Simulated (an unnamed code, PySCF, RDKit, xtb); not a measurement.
# C2H6FO2Sc: which of the isomers drawn lies lowest?, part 2 of 2

Which of a sample of isomers of C2H6FO2Sc is the most stable in the gas at 298.15 K, and what are its properties? The sample is small against all isomers, and the most stable one of this formula need not be in it. One structure proposed beforehand is put among the starts (marked given), to see whether the search confirms or beats it.

xtb, the unnamed code and PySCF; isolated molecules. Earlier steps stand in the parts before.

## 10. c763 at MP2/def2-TZVPP

Input file input.yaml:

```yaml
basis:
  gaussian:
    orbitals: def2-TZVPP
crystal:
  periodic: [false, false, false]
  atoms:
    - symbol: C
      position_ang: [-2.285934, 1.613003, 0.234011]
    - symbol: C
      position_ang: [2.638693, -0.845278, -0.900451]
    - symbol: F
      position_ang: [-0.636580, -2.232038, 1.747754]
    - symbol: O
      position_ang: [-1.420244, 0.557113, 0.422899]
    - symbol: O
      position_ang: [1.426441, -0.842496, -0.244248]
    - symbol: Sc
      position_ang: [-0.207271, -0.830500, 0.634359]
    - symbol: H
      position_ang: [-2.592440, 2.064080, 1.196805]
    - symbol: H
      position_ang: [-3.210720, 1.291343, -0.281379]
    - symbol: H
      position_ang: [-1.831405, 2.416177, -0.377031]
    - symbol: H
      position_ang: [2.506779, -0.824002, -1.998923]
    - symbol: H
      position_ang: [3.249203, 0.037457, -0.631101]
    - symbol: H
      position_ang: [3.235196, -1.745146, -0.657497]
correlation:
  method: mp2
  frozen_orbitals: {H: 0, O: 1, Sc: 5, F: 1, C: 1}
```

Command:

```sh
$ dft run input.yaml --threads 2 --pin off --max-ram 6090MiB --events-out events.jsonl --progress --plain --runs-dir runs
```

The program printed:

```text
Warning: RAYON_NUM_THREADS=2 ignored (pool sized by the plan → 2); use --threads N
Functional definition: HF
  name "HF"
  exchange = exact_x
  correlation = 0
1887 factors; integrals over basis functions are off by at most 1.1e-3 eV
mean field evaluation 1: about -29611.9521 eV, gradient 6.5e1 eV
mean field evaluation 2: about -29612.1912 eV, gradient 6.5e1 eV
mean field evaluation 4: about -29619.6127 eV, gradient 3.6e0 eV
mean field evaluation 8: about -29619.6912 eV, gradient 4.0e-1 eV
mean field -29619.69161709 eV, -1088.5035899798 hartree, gradient 5.9e-6 eV, S^2 0.000000; 0 other end points of the search recorded, 0 dependent functions left out
10 core orbitals not correlated: weight in the atoms' cores, before any rotation towards them, 1.000 or more for the frozen orbitals, at most 0.000 for the correlated occupied ones
reference -29619.69161709 eV, -1088.5035899798 hartree; 22, 22 occupied and 271, 271 virtual orbitals, 1887 factors
second order -37.44560448 eV of doubles, -0.00000000 eV of singles
Total energy: -29657.13722156 eV, -1089.8796905628 hartree
```

It took 11 s on 2 threads of Arm Neoverse V2, shared host; peak memory 0.88 GiB.

## 11. c823 at CCSD(T)/def2-SVP

Input file input.yaml:

```yaml
crystal:
  periodic: [false, false, false]
  atoms:
    - {symbol: C, position_ang: [-2.505066, 1.412838, 0.790876]}
    - {symbol: C, position_ang: [2.739588, -1.053551, -0.853353]}
    - {symbol: F, position_ang: [-1.737699, 1.189749, -0.389450]}
    - {symbol: O, position_ang: [-0.931366, -1.151005, 1.130216]}
    - {symbol: O, position_ang: [1.407146, -0.736423, -0.962269]}
    - {symbol: Sc, position_ang: [-0.404297, -0.604113, -0.380218]}
    - {symbol: H, position_ang: [-2.283835, 0.557326, 1.449226]}
    - {symbol: H, position_ang: [-3.556817, 1.459611, 0.482271]}
    - {symbol: H, position_ang: [-2.174119, 2.371397, 1.208975]}
    - {symbol: H, position_ang: [3.079773, -1.710369, -1.680839]}
    - {symbol: H, position_ang: [3.387013, -0.152777, -0.887346]}
    - {symbol: H, position_ang: [2.979668, -1.582693, 0.091912]}
basis:
  gaussian:
    orbitals: def2-SVP
correlation:
  method: ccsd_t
  frozen_orbitals: {H: 0, O: 1, Sc: 5, F: 1, C: 1}
```

Command:

```sh
$ dft run input.yaml --threads 2 --pin off --max-ram 6090MiB --events-out events.jsonl --progress --plain --runs-dir runs
```

The program printed, cut to the lines that bear on the results:

```text
Warning: RAYON_NUM_THREADS=2 ignored (pool sized by the plan → 2); use --threads N
[... 2 set-up lines as earlier in the session ...]
[...]
1335 factors; integrals over basis functions are off by at most 1.5e-3 eV
[...]
mean field -29602.38209649 eV, -1087.8674768308 hartree, gradient 2.6e-6 eV, S^2 0.000000; 0 other end points of the search recorded, 0 dependent functions left out
10 core orbitals not correlated: weight in the atoms' cores, before any rotation towards them, 1.000 or more for the frozen orbitals, at most 0.000 for the correlated occupied ones
reference -29602.38209649 eV, -1087.8674768308 hartree; 22, 22 occupied and 99, 99 virtual orbitals, 1335 factors
second order -29.63098417 eV of doubles, -0.00000000 eV of singles
cycle   1  -29.35645779 eV  change    2.7e-1 eV  update   2.0e-1
[...]
cycle  12  -30.58418840 eV  change    4.9e-6 eV  update   4.1e-5
perturbative correction -0.96197364 eV, -0.0353518791 hartree
Total energy: -29633.92825853 eV, -1089.0267769030 hartree
```

It took 49 s on 2 threads of Arm Neoverse V2, shared host; peak memory 0.99 GiB.

## 12. Putting it together

Energies in kcal/mol from c763; G adds the thermal terms to the CCSD(T)/def2-SVP + MP2/def2-TZVPP - MP2/def2-SVP energy. The columns left of the relaxed level are at the tight-binding geometries.

| label | SMILES | spin | GFN2-xTB | HF/STO-3G | r2SCAN-D4/def2-SVP | PBE0-D4/def2-SVP | HF/def2-SVP | MP2/def2-SVP | CCSD(T)/def2-SVP + MP2/def2-TZVPP - MP2/def2-SVP | G | share at equilibrium | T1 |
| --- | --- | --- | --- | --- | --- | --- | --- | --- | --- | --- | --- | --- |
| c763 | [CH3][O][Sc]([F])[O][CH3] ‡ | singlet | 0.0 | 0.0 | 0.0 | 0.0 | 0.0 | 0.0 | 0.0 | 0.0 | 100.0 % | 0.015 |
| c823 | [CH3][O][Sc]([O])[F][CH3] ‡ | singlet | 91.2 | 109.4 | 70.8 | 71.4 | 89.1 | 72.2 | 71.6 | 71.9 | < 0.1 % | 0.018 |

‡ marks the bonded skeleton alone, with all bonds drawn single: no Lewis structure was assigned that passes a check against the bond lengths.

Lowest found: c763, `[CH3][O][Sc]([F])[O][CH3]` ‡, a singlet. Bond lengths: C1–O4 1.378 Å, C2–O5 1.378 Å, F3–Sc6 1.841 Å, O4–Sc6 1.855 Å, O5–Sc6 1.855 Å, C1–H7 1.107 Å, C1–H8 1.106 Å, C1–H9 1.107 Å, C2–H10 1.107 Å, C2–H11 1.107 Å, C2–H12 1.107 Å. Some angles: C1–O4–Sc6 177.8°, C2–O5–Sc6 179.7°, F3–Sc6–O4 119.1°, F3–Sc6–O5 119.1°, O4–Sc6–O5 121.8°, O4–C1–H7 111.5°, O4–C1–H8 111.5°, O4–C1–H9 111.9°, O5–C2–H10 111.6°, O5–C2–H11 111.6°.

```xyz
12

C    -2.2859    1.6130    0.2340
C     2.6387   -0.8453   -0.9005
F    -0.6366   -2.2320    1.7478
O    -1.4202    0.5571    0.4229
O     1.4264   -0.8425   -0.2442
Sc   -0.2073   -0.8305    0.6344
H    -2.5924    2.0641    1.1968
H    -3.2107    1.2913   -0.2814
H    -1.8314    2.4162   -0.3770
H     2.5068   -0.8240   -1.9989
H     3.2492    0.0375   -0.6311
H     3.2352   -1.7451   -0.6575
```

‡ marks the bonded skeleton alone, with all bonds drawn single: no Lewis structure was assigned that passes a check against the bond lengths.

## 13. Density, orbitals and dipole (PBE0/def2-SVPD)

Input file input.yaml:

```yaml
crystal:
  periodic: [false, false, false]
  atoms:
    - symbol: C
      position_ang: [-2.285934, 1.613003, 0.234011]
    - symbol: C
      position_ang: [2.638693, -0.845278, -0.900451]
    - symbol: F
      position_ang: [-0.636580, -2.232038, 1.747754]
    - symbol: O
      position_ang: [-1.420244, 0.557113, 0.422899]
    - symbol: O
      position_ang: [1.426441, -0.842496, -0.244248]
    - symbol: Sc
      position_ang: [-0.207271, -0.830500, 0.634359]
    - symbol: H
      position_ang: [-2.592440, 2.064080, 1.196805]
    - symbol: H
      position_ang: [-3.210720, 1.291343, -0.281379]
    - symbol: H
      position_ang: [-1.831405, 2.416177, -0.377031]
    - symbol: H
      position_ang: [2.506779, -0.824002, -1.998923]
    - symbol: H
      position_ang: [3.249203, 0.037457, -0.631101]
    - symbol: H
      position_ang: [3.235196, -1.745146, -0.657497]
basis:
  gaussian: {orbitals: def2-SVPD}
hamiltonian: {xc: pbe0}
output: {forces: true, orbitals: {seedname: orbitals}}
```

Command:

```sh
$ dft run input.yaml --threads 2 --pin off --max-ram 6090MiB --events-out events.jsonl --progress --plain --runs-dir runs
```

The program printed, cut to the lines that bear on the results:

```text
Warning: RAYON_NUM_THREADS=2 ignored (pool sized by the plan → 2); use --threads N
[... 2 set-up lines as earlier in the session ...]
[...]
1911 factors; integrals over basis functions are off by at most 1.2e-3 eV
[...]
mean field -29664.62174775 eV, -1090.1547418269 hartree, gradient 4.5e-5 eV, S^2 0.000000; 0 other end points of the search recorded, 0 dependent functions left out
[...]
reference -29664.62178635 eV, -1090.1547432454 hartree; 32, 32 occupied and 159, 159 virtual orbitals, 1911 factors
Total energy: -29664.62178635 eV, -1090.1547432454 hartree
Atom 0 at    -2.285934     1.613003     0.234011 Å, force    -0.194604     0.230340    -0.039886 eV/Å
Atom 1 at     2.638693    -0.845278    -0.900451 Å, force     0.267080     0.006675    -0.149149 eV/Å
Atom 2 at    -0.636580    -2.232038     1.747754 Å, force    -0.156323    -0.513972     0.407592 eV/Å
Atom 3 at    -1.420244     0.557113     0.422899 Å, force    -0.134603     0.170431    -0.031114 eV/Å
Atom 4 at     1.426441    -0.842496    -0.244248 Å, force     0.191528    -0.003952    -0.101723 eV/Å
Atom 5 at    -0.207271    -0.830500     0.634359 Å, force     0.081292     0.270903    -0.214717 eV/Å
Atom 6 at    -2.592440     2.064080     1.196805 Å, force     0.045023    -0.059690    -0.034728 eV/Å
Atom 7 at    -3.210720     1.291343    -0.281379 Å, force     0.070711    -0.024536     0.029626 eV/Å
Atom 8 at    -1.831405     2.416177    -0.377031 Å, force     0.018022    -0.078187     0.033115 eV/Å
Atom 9 at     2.506779    -0.824002    -1.998923 Å, force    -0.040125    -0.001340     0.070631 eV/Å
Atom 10 at     3.249203     0.037457    -0.631101 Å, force    -0.070977    -0.037109     0.013946 eV/Å
Atom 11 at     3.235196    -1.745146    -0.657497 Å, force    -0.077025     0.040436     0.016406 eV/Å
Dipole moment:     0.113315     0.358826    -0.288190 e Å
```

It took 8.4 s on 2 threads of Arm Neoverse V2, shared host; peak memory 0.61 GiB.

## 14. Electronic excitations (TD-PBE0/def2-SVPD)

An in-house driver calls PySCF's response routines at TD-PBE0/def2-SVPD; it has no typed input.

The program printed:

```text
coarse grid: 48296 points
cycle   1  E = -1089.8030529199  dE =  2.909e-01  |g| = 1.171e+00  |ddm| = 4.483e+00
cycle   2  E = -1089.6987435490  dE =  1.043e-01  |g| = 1.436e+00  |ddm| = 3.550e+00
cycle   3  E = -1090.1366019599  dE = -4.379e-01  |g| = 2.868e-01  |ddm| = 1.802e+00
cycle   4  E = -1090.1489722856  dE = -1.237e-02  |g| = 1.633e-01  |ddm| = 5.920e-01
cycle   5  E = -1090.1544235408  dE = -5.451e-03  |g| = 4.216e-02  |ddm| = 1.580e-01
cycle   6  E = -1090.1548544894  dE = -4.309e-04  |g| = 2.342e-03  |ddm| = 3.947e-02
cycle   7  E = -1090.1548559252  dE = -1.436e-06  |g| = 6.713e-04  |ddm| = 3.540e-03
final grid: 101712 points
cycle   8  E = -1090.1547275393  dE =  2.734e-08  |g| = 1.145e-03  |ddm| = 4.303e-03
cycle   9  E = -1090.1547268453  dE =  6.940e-07  |g| = 2.216e-03  |ddm| = 2.336e-03
cycle  10  E = -1090.1547277963  dE = -9.510e-07  |g| = 8.730e-05  |ddm| = 1.522e-03
cycle  11  E = -1090.1547277975  dE = -1.188e-09  |g| = 3.940e-05  |ddm| = 9.559e-05
cycle  12  E = -1090.1547277978  dE = -2.815e-10  |g| = 5.420e-06  |ddm| = 4.013e-05
converged SCF energy = -1090.1547277978

Static polarisability (au): isotropic 67.411, principal 48.721 65.181 88.332

Singlet excitations
state   eV       nm        f      main configurations
  1   4.6964    264.0   0.00221   H->L 0.99
  2   4.9094    252.5   0.02005   H-1->L 0.99
  3   5.0026    247.8   0.00332   H-2->L 0.98
  4   5.0591    245.1   0.00000   H-3->L 0.98
  5   6.0284    205.7   0.00025   H->L+2 0.73, H->L+1 0.18
  6   6.0473    205.0   0.00026   H->L+1 0.69, H->L+2 0.19, H-2->L+2 0.10
  7   6.3768    194.4   0.00041   H-1->L+1 0.89, H-3->L+2 0.09
  8   6.3891    194.1   0.00036   H-2->L+2 0.46, H-2->L+1 0.42, H->L+1 0.09

Triplet excitations (Tamm-Dancoff, eV): 4.6701 4.7773 4.9501
```

The roots found:

```
excited state  energy (eV)  strength
            1        4.696    0.0022
            2        4.909    0.0200
            3        5.003    0.0033
            4        5.059    0.0000
            5        6.028    0.0003
            6        6.047    0.0003
            7        6.377    0.0004
            8        6.389    0.0004
```

## 15. NMR shieldings (GIAO PBE0/pcSseg-1)

An in-house driver calls PySCF's response routines at GIAO PBE0/pcSseg-1; it has no typed input.

The program printed:

```text
coarse grid: 48296 points
cycle   1  E = -1090.0134562750  dE =  2.999e-01  |g| = 1.263e+00  |ddm| = 3.537e+00
cycle   2  E = -1089.9527624995  dE =  6.069e-02  |g| = 1.471e+00  |ddm| = 2.134e+00
cycle   3  E = -1090.3420833793  dE = -3.893e-01  |g| = 2.793e-01  |ddm| = 1.260e+00
cycle   4  E = -1090.3531810869  dE = -1.110e-02  |g| = 1.528e-01  |ddm| = 2.247e-01
cycle   5  E = -1090.3571753459  dE = -3.994e-03  |g| = 4.124e-02  |ddm| = 9.738e-02
cycle   6  E = -1090.3575707056  dE = -3.954e-04  |g| = 3.904e-03  |ddm| = 2.757e-02
cycle   7  E = -1090.3575735138  dE = -2.808e-06  |g| = 2.184e-03  |ddm| = 3.048e-03
final grid: 101712 points
cycle   8  E = -1090.3574594244  dE =  1.506e-06  |g| = 3.985e-03  |ddm| = 2.875e-03
cycle   9  E = -1090.3574535629  dE =  5.862e-06  |g| = 7.329e-03  |ddm| = 5.031e-03
cycle  10  E = -1090.3574618856  dE = -8.323e-06  |g| = 1.189e-04  |ddm| = 3.258e-03
cycle  11  E = -1090.3574618879  dE = -2.265e-09  |g| = 4.871e-05  |ddm| = 8.262e-05
cycle  12  E = -1090.3574618883  dE = -4.438e-10  |g| = 6.490e-06  |ddm| = 2.686e-05
converged SCF energy = -1090.3574618883

GIAO shielding tensors (ppm)
atom      isotropic    diamagn.    paramagn.     s11        s22        s33       span
  0 C      122.717     238.153    -115.436     89.716     94.962    183.473     93.757
  1 C      122.765     237.867    -115.102     89.841     94.897    183.556     93.715
  2 F       -2.586     479.903    -482.489   -356.438    -66.827    415.508    771.946
  3 O      148.465     405.046    -256.581     -1.431    133.032    313.793    315.224
  4 O      148.854     405.306    -256.452      0.199    131.548    314.815    314.615
  5 Sc     711.457    1514.558    -803.101    396.944    830.064    907.364    510.420
  6 H       27.421      26.657       0.765     24.133     25.320     32.810      8.677
  7 H       27.456      26.818       0.638     24.222     25.303     32.843      8.621
  8 H       27.219      28.107      -0.888     23.867     25.418     32.371      8.504
  9 H       27.412      27.555      -0.142     24.162     25.357     32.718      8.555
 10 H       27.411      27.555      -0.143     24.161     25.356     32.717      8.556
 11 H       27.266      26.206       1.060     23.868     25.331     32.599      8.731
```

Isotropic shieldings (absolute, not shifts):

| atoms | shielding (ppm) |
| --- | --- |
| C1 | 122.7 |
| C2 | 122.8 |
| F3 | -2.6 |
| O4 | 148.5 |
| O5 | 148.9 |
| Sc6 | 711.5 |
| H7 | 27.42 |
| H8 | 27.46 |
| H9 | 27.22 |
| H10 | 27.41 |
| H11 | 27.41 |
| H12 | 27.27 |

## 16. The cation at the same geometry (PBE0/def2-SVPD)

Changes to input.yaml since step 13:

```diff
@@ -29,3 +29,4 @@
   gaussian: {orbitals: def2-SVPD}
+total_charge: 1
+magnetization: {spin_polarized: true, initial_magnetization: 1}
 hamiltonian: {xc: pbe0}
-output: {forces: true, orbitals: {seedname: orbitals}}
```

Command:

```sh
$ dft run input.yaml --threads 2 --pin off --max-ram 6090MiB --events-out events.jsonl --progress --plain --runs-dir runs
```

The program printed:

```text
Warning: RAYON_NUM_THREADS=2 ignored (pool sized by the plan → 2); use --threads N
[... 2 set-up lines as earlier in the session ...]
  parameter a = 0.25
  parameter kappa = 0.804
  parameter beta = 0.06672455060314922
  exchange = (1 - a)*pbe_x(kappa = kappa, mu = beta*pi^2/3) + a*exact_x
  correlation = pbe_c(beta = beta)
1772 factors; their error is unknown
mean field evaluation 1: about -29633.6105 eV, gradient 7.5e1 eV
mean field evaluation 2: about -29383.8403 eV, gradient 2.7e2 eV
mean field evaluation 4: about -29647.8230 eV, gradient 3.9e1 eV
mean field evaluation 8: about -29654.6794 eV, gradient 1.2e0 eV
mean field evaluation 16: about -29654.6837 eV, gradient 2.3e-1 eV
mean field evaluation 32: about -29654.9628 eV, gradient 2.2e-5 eV
mean field -29654.96284690 eV, -1089.7997837677 hartree, gradient 6.2e-6 eV, S^2 0.764704; 6 other end points of the search recorded, 0 dependent functions left out
reference -29654.96289073 eV, -1089.7997853787 hartree; 32, 31 occupied and 159, 160 virtual orbitals, 1772 factors
Total energy: -29654.96289073 eV, -1089.7997853787 hartree
```

Wall time 47 s (2 threads of Arm Neoverse V2, shared host); peak memory 1.1 GiB.

Difference from the parent: 9.66 eV.

## 17. The anion at the same geometry (PBE0/def2-SVPD)

Input file input.yaml:

```yaml
crystal:
  periodic: [false, false, false]
  atoms:
    - {symbol: C, position_ang: [-2.285934, 1.613003, 0.234011]}
    - {symbol: C, position_ang: [2.638693, -0.845278, -0.900451]}
    - {symbol: F, position_ang: [-0.636580, -2.232038, 1.747754]}
    - {symbol: O, position_ang: [-1.420244, 0.557113, 0.422899]}
    - {symbol: O, position_ang: [1.426441, -0.842496, -0.244248]}
    - {symbol: Sc, position_ang: [-0.207271, -0.830500, 0.634359]}
    - {symbol: H, position_ang: [-2.592440, 2.064080, 1.196805]}
    - {symbol: H, position_ang: [-3.210720, 1.291343, -0.281379]}
    - {symbol: H, position_ang: [-1.831405, 2.416177, -0.377031]}
    - {symbol: H, position_ang: [2.506779, -0.824002, -1.998923]}
    - {symbol: H, position_ang: [3.249203, 0.037457, -0.631101]}
    - {symbol: H, position_ang: [3.235196, -1.745146, -0.657497]}
basis:
  gaussian:
    orbitals: def2-SVPD
scf:
  lower_state_search: off
total_charge: -1
magnetization:
  spin_polarized: true
  initial_magnetization: 1
hamiltonian:
  xc: pbe0
```

Command:

```sh
$ dft run input.yaml --threads 2 --pin off --max-ram 6090MiB --events-out events.jsonl --progress --plain --runs-dir runs
```

The program printed, cut to the lines that bear on the results:

```text
Warning: RAYON_NUM_THREADS=2 ignored (pool sized by the plan → 2); use --threads N
[... 2 set-up lines as earlier in the session ...]
[...]
1772 factors; their error is unknown
[...]
mean field -29664.86666268 eV, -1090.1637422847 hartree, gradient 7.0e-6 eV, S^2 0.751166; 0 other end points of the search recorded, 0 dependent functions left out
reference -29664.86673688 eV, -1090.1637450116 hartree; 33, 32 occupied and 158, 159 virtual orbitals, 1772 factors
Total energy: -29664.86673688 eV, -1090.1637450116 hartree
Checks for a lower state left out: stability, starts, cluster_reference, orbital_swaps, neighbouring_geometries, increment
```

Run time: 8.4 s. Hardware: 2 threads of Arm Neoverse V2, shared host; peak memory 0.66 GiB.

Parent less the species with the added electron: 0.24 eV.

## 18. The triplet at the same geometry (PBE0/def2-SVPD)

Changes to input.yaml since step 17:

```diff
@@ -16,11 +16,4 @@
 basis:
-  gaussian:
-    orbitals: def2-SVPD
-scf:
-  lower_state_search: off
-total_charge: -1
-magnetization:
-  spin_polarized: true
-  initial_magnetization: 1
-hamiltonian:
-  xc: pbe0
+  gaussian: {orbitals: def2-SVPD}
+magnetization: {spin_polarized: true, initial_magnetization: 2}
+hamiltonian: {xc: pbe0}
```

Command:

```sh
$ dft run input.yaml --threads 2 --pin off --max-ram 6090MiB --events-out events.jsonl --progress --plain --runs-dir runs
```

The program printed, cut to the lines that bear on the results:

```text
Warning: RAYON_NUM_THREADS=2 ignored (pool sized by the plan → 2); use --threads N
[... 7 set-up lines as earlier in the session ...]
1772 factors; their error is unknown
mean field evaluation 1: about -29650.5101 eV, gradient 4.9e1 eV
mean field evaluation 2: about -29630.2737 eV, gradient 9.2e1 eV
mean field evaluation 4: about -29659.4836 eV, gradient 9.6e0 eV
mean field evaluation 8: about -29659.8820 eV, gradient 2.7e-1 eV
mean field evaluation 16: about -29659.9895 eV, gradient 3.5e-3 eV
mean field evaluation 32: about -29659.9895 eV, gradient 2.8e-4 eV
mean field evaluation 64: about -29659.6713 eV, gradient 1.1e0 eV
mean field -29659.98947800 eV, -1089.9845090535 hartree, gradient 9.1e-6 eV, S^2 2.011189; 6 other end points of the search recorded, 0 dependent functions left out
reference -29659.98955205 eV, -1089.9845117749 hartree; 33, 31 occupied and 158, 160 virtual orbitals, 1772 factors
Total energy: -29659.98955205 eV, -1089.9845117749 hartree
```

Run time: 52 s. Hardware: 2 threads of Arm Neoverse V2, shared host; peak memory 1.1 GiB.

It lies 4.63 eV above the singlet.

## 19. Summary of results

This closing draws on all 2 parts.

| quantity | value |
| --- | --- |
| lowest structure found | [CH3][O][Sc]([F])[O][CH3] ‡, singlet |
| next finalist | [CH3][O][Sc]([O])[F][CH3] ‡, singlet, 71.9 kcal/mol higher in G |
| share at equilibrium, among the finalists | 100.0 % |
| funnel | 10 starts, 6 minima at GFN2-xTB from these starts (8 with those found later), 6 screening runs, 3 relaxed, 2 ranked |
| dipole moment (PBE0/def2-SVPD) | 2.28 D |
| HOMO energy (PBE0/def2-SVPD) | -7.82 eV |
| LUMO energy (PBE0/def2-SVPD) | -1.69 eV |
| HOMO–LUMO gap (PBE0/def2-SVPD) | 6.13 eV |
| lowest excitation (TD-PBE0/def2-SVPD) | 4.70 eV (f = 0.002) |
| strongest of the states computed, same level | 4.91 eV (f = 0.020) |
| lowest triplet excitation, same level, Tamm-Dancoff | 4.67 eV |
| vertical ionisation energy | 9.66 eV |
| vertical electron affinity | 0.24 eV |
| vertical triplet less singlet | +4.63 eV |

In words: The search ends on `[CH3][O][Sc]([F])[O][CH3]` ‡. The margin of 71.9 kcal/mol over the next finalist is beyond the usual error of the last level; it says nothing of structures that weren't ranked. GFN2-xTB, HF/STO-3G, r2SCAN-D4/def2-SVP, PBE0-D4/def2-SVP, HF/def2-SVP and MP2/def2-SVP already put its bonding pattern lowest among the structures in one piece. One minimum inside the window was never screened. The structure proposed beforehand is the winner. The search is not exhaustive (a finite list of starts, one conformer a finalist), so a lower isomer can't be ruled out. Only 1 drawn pattern was tried, so whole families of isomers are missing, and the result ranks this sample alone.

‡ marks the bonded skeleton alone, with all bonds drawn single: no Lewis structure was assigned that passes a check against the bond lengths.
